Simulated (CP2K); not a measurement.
# A workflow on BSiNH4O (SMILES O[SiH]1BN1)

We compute a geometry optimisation (GFN2-xTB), then molecular dynamics (GFN2-xTB) of BSiNH4O. 

Program for the calculation: CP2K 2026.2.

3 further runs of the same task are left out: 2 that didn't finish, 1 set aside as unsound or not needed.

## 1. The molecule

BSiNH4O: 8 atoms, total charge 0, spin state singlet. As SMILES, `O[SiH]1BN1`. The shape is that of a GFN2-xTB optimisation. This is one conformer, not always the lowest. The run starts from this shape.

Bond lengths: O1–Si2 1.635 Å, Si2–B3 1.899 Å, Si2–N4 1.798 Å, B3–N4 1.371 Å, O1–H5 0.956 Å, Si2–H6 1.465 Å, B3–H7 1.161 Å, N4–H8 1.008 Å. Some angles: O1–Si2–B3 121.3°, O1–Si2–N4 114.2°, B3–Si2–N4 43.4°, Si2–B3–N4 64.3°, Si2–N4–B3 72.2°, O1–Si2–H6 107.6°, B3–Si2–H6 129.3°, N4–Si2–H6 105.8°, Si2–O1–H5 122.6°, Si2–B3–H7 159.0°.

## 2. A geometry optimisation at GFN2-xTB (run 1)

Contents of gas.inp:

```
&FORCE_EVAL
 METHOD QS
 &DFT
  &QS
   METHOD XTB
   EPS_DEFAULT 1.0E-10
   &XTB
    GFN_TYPE TBLITE
    &TBLITE
     METHOD GFN2
    &END
    CHECK_ATOMIC_CHARGES F
   &END
  &END
  # no periodic images
  &POISSON
   PERIODIC NONE
   POISSON_SOLVER ANALYTIC
  &END
  # self-consistent field
  &SCF
   SCF_GUESS ATOMIC
   EPS_SCF 1.0E-07
   MAX_SCF 150
   ADDED_MOS 8
   &DIAGONALIZATION
    ALGORITHM STANDARD
   &END
   &MIXING
    METHOD DIRECT_P_MIXING
    ALPHA 0.4
   &END
   &SMEAR ON
    METHOD FERMI_DIRAC
    ELECTRONIC_TEMPERATURE [K] 300
   &END
  &END
  # extra output
  &PRINT
   &MOMENTS
    PERIODIC F
    REFERENCE COM
    MAX_MOMENT 1
   &END
   &MULLIKEN OFF
   &END
   &HIRSHFELD OFF
   &END
  &END
 &END
 # atoms, cell and kinds
 &SUBSYS
  &CELL
   ABC 11.4 11.3 10.5
   PERIODIC NONE
  &END
  &COORD
   SCALED T
   O    0.43078070   0.60597257   0.38599286
   Si   0.49505175   0.56770973   0.51892238
   B    0.57555614   0.42126372   0.53431190
   N    0.46037281   0.42051416   0.57189095
   H    0.34886316   0.62337965   0.38100619
   H    0.45261053   0.64719558   0.61899381
   H    0.65113684   0.35280442   0.52681190
   H    0.40032193   0.36279469   0.60528143
  &END
 &END
&END

&MOTION
 &GEO_OPT
  OPTIMIZER BFGS
  MAX_ITER 100
  MAX_FORCE 4.5E-04
  RMS_FORCE 3.0E-04
 &END
 # extra output
 &PRINT
  &TRAJECTORY
   &EACH
    GEO_OPT 1
   &END
  &END
  &FORCES ON
   &EACH
    GEO_OPT 1
   &END
  &END
  &RESTART OFF
  &END
  &RESTART_HISTORY OFF
  &END
 &END
&END

&GLOBAL
 PROJECT_NAME gas
 RUN_TYPE GEO_OPT
 PRINT_LEVEL LOW
&END
```

The run is started by

```sh
OMP_NUM_THREADS=1 cp2k.psmp -i gas.inp > gas.out 2>&1
```

The log of the run:

```text
CP2K| version string:                                       CP2K version 2026.2
[...]
 GLOBAL| Method name                                                        CP2K
[...]
 GLOBAL| Run type                                                        GEO_OPT
[...]
                             - Atoms:                                          8
[...]
                             - Spherical basis functions:                     25
[...]
 Number of electrons:                                                         22
[...]
  *** SCF run converged in    19 steps ***
[...]
 ENERGY| Total FORCE_EVAL ( QS ) energy [hartree]            -12.018722410995290
[...]
 OPT| Step number                                                              0
[...]
 OPT| Total energy [hartree]                                      -12.0187224110
[...]
 OPT| Step number                                                              1
[...]
 OPT| Total energy [hartree]                                      -12.0187226312
[...]
 ***                    GEOMETRY OPTIMIZATION COMPLETED                      ***
[...]
  *** SCF run converged in     1 steps ***
[...]
  Fermi energy:                                                -0.22913058874280
[...]
 TB_DIPOLE| Moment [Debye]         -0.24016828       0.81065747       0.36142297
 TB_DIPOLE| Derivative [a.u.]       0.00000000       0.00000000       0.00000000
 ENERGY| Total FORCE_EVAL ( QS ) energy [hartree]            -12.018722631164771
[...]
```

It took 0.48 s on 1 thread of Arm Neoverse N1, shared host; peak memory 0.14 GiB.

## 3. Molecular dynamics at GFN2-xTB (NVE dynamics) (run 2)

Contents of qs.inp:

```
&GLOBAL
 PROJECT qs
 RUN_TYPE MD
 PRINT_LEVEL LOW
 SEED 9740
&END GLOBAL

&FORCE_EVAL
 METHOD QUICKSTEP
 &DFT
  &QS
   METHOD XTB
   EPS_DEFAULT 1.0E-10
   &XTB
    GFN_TYPE TBLITE
    &TBLITE
     METHOD GFN2
    &END TBLITE
    CHECK_ATOMIC_CHARGES F
   &END XTB
  &END QS
  &POISSON
   PERIODIC NONE
   POISSON_SOLVER ANALYTIC
  &END POISSON
  &SCF
   SCF_GUESS ATOMIC
   EPS_SCF 1.0E-07
   MAX_SCF 150
   ADDED_MOS 8
   &DIAGONALIZATION
    ALGORITHM STANDARD
   &END DIAGONALIZATION
   &MIXING
    METHOD DIRECT_P_MIXING
    ALPHA 0.4
   &END MIXING
   &SMEAR ON
    METHOD FERMI_DIRAC
    ELECTRONIC_TEMPERATURE [K] 300
   &END SMEAR
  &END SCF
  &PRINT
   &MOMENTS
    PERIODIC F
    REFERENCE COM
    MAX_MOMENT 1
   &END MOMENTS
   &MULLIKEN OFF
   &END MULLIKEN
   &HIRSHFELD OFF
   &END HIRSHFELD
  &END PRINT
 &END DFT
 &SUBSYS
  &CELL
   ABC 11.4 11.3 10.5
   PERIODIC NONE
  &END CELL
  &COORD
   SCALED T
   O    0.43077035   0.60591819   0.38597029
   Si   0.49505026   0.56769695   0.51891314
   B    0.57552789   0.42124332   0.53428714
   N    0.46035518   0.42049358   0.57187981
   H    0.34886921   0.62337633   0.38100248
   H    0.45261211   0.64719730   0.61899752
   H    0.65113079   0.35280270   0.52680790
   H    0.40032474   0.36275217   0.60526610
  &END COORD
 &END SUBSYS
&END FORCE_EVAL

&MOTION
 &MD
  ENSEMBLE NVE
  STEPS 30
  TIMESTEP 1
  TEMPERATURE 300
 &END MD
 &PRINT
  &TRAJECTORY
   &EACH
    MD 1
   &END EACH
  &END TRAJECTORY
  &FORCES ON
   &EACH
    MD 1
   &END EACH
  &END FORCES
  &RESTART OFF
  &END RESTART
  &RESTART_HISTORY OFF
  &END RESTART_HISTORY
 &END PRINT
&END MOTION
```

The run is started by

```sh
OMP_NUM_THREADS=1 cp2k.psmp -i qs.inp -o qs.out
```

The log of the run:

```text
CP2K| version string:                                       CP2K version 2026.2
[...]
 GLOBAL| Method name                                                        CP2K
[...]
 GLOBAL| Run type                                                             MD
[...]
                             - Atoms:                                          8
[...]
                             - Spherical basis functions:                     25
[...]
 Number of electrons:                                                         22
[...]
  *** SCF run converged in    19 steps ***
[...]
 ENERGY| Total FORCE_EVAL ( QS ) energy [hartree]            -12.018722631204913
[...]
 MD| Step number                                                               1
[...]
  *** SCF run converged in    14 steps ***
[...]
  Fermi energy:                                                -0.22879488829629
[...]
 TB_DIPOLE| Moment [Debye]         -0.05801093       0.37123315       0.68364111
 TB_DIPOLE| Derivative [a.u.]       0.00007905       0.00012802       0.00010714
 ENERGY| Total FORCE_EVAL ( QS ) energy [hartree]            -12.014675282293872
[...]
 MD| Temperature [K]                             158.308170           172.578483
[...]
```

It took 1.9 s on 1 thread of Arm Neoverse N1, shared host; peak memory 0.14 GiB.

The path in brief:

```csv
step,potential energy change (eV),largest force (eV/Å),temperature (K)
0,0.0000,0.0041,300
2,0.0282,0.9747,265
4,0.0558,1.1832,230
6,0.0543,0.8037,230
8,0.0842,0.8252,193
10,0.1229,1.0949,144
12,0.1264,0.9972,139
14,0.1015,0.5158,170
16,0.1019,0.6916,169
18,0.1283,1.5237,137
20,0.1101,1.2097,159
22,0.1003,0.6686,171
24,0.1287,0.8444,136
26,0.1448,0.9880,115
28,0.1273,0.7232,137
30,0.1101,0.9240,158
```

## 4. What came out

```
                                                  quantity         value
                  run 1, GFN2-xTB: total energy at the end  -12.01872 Eh
run 1, GFN2-xTB: dipole moment (from atomic charges alone)        0.92 D
       run 2, GFN2-xTB: potential energy of the last frame  -12.01468 Eh
```

The dipole (run 1, GFN2-xTB) comes from point charges on the atoms alone, without atomic dipoles, so it is partial. The optimisation (run 1, GFN2-xTB) took 1 steps and changed the energy by -0.000 eV. The run spans only 30 fs, so it is not equilibrated: the temperature averages 148 K over its second half, against 300 K at the start, as kinetic energy flows into the vibrations of a start near a minimum.
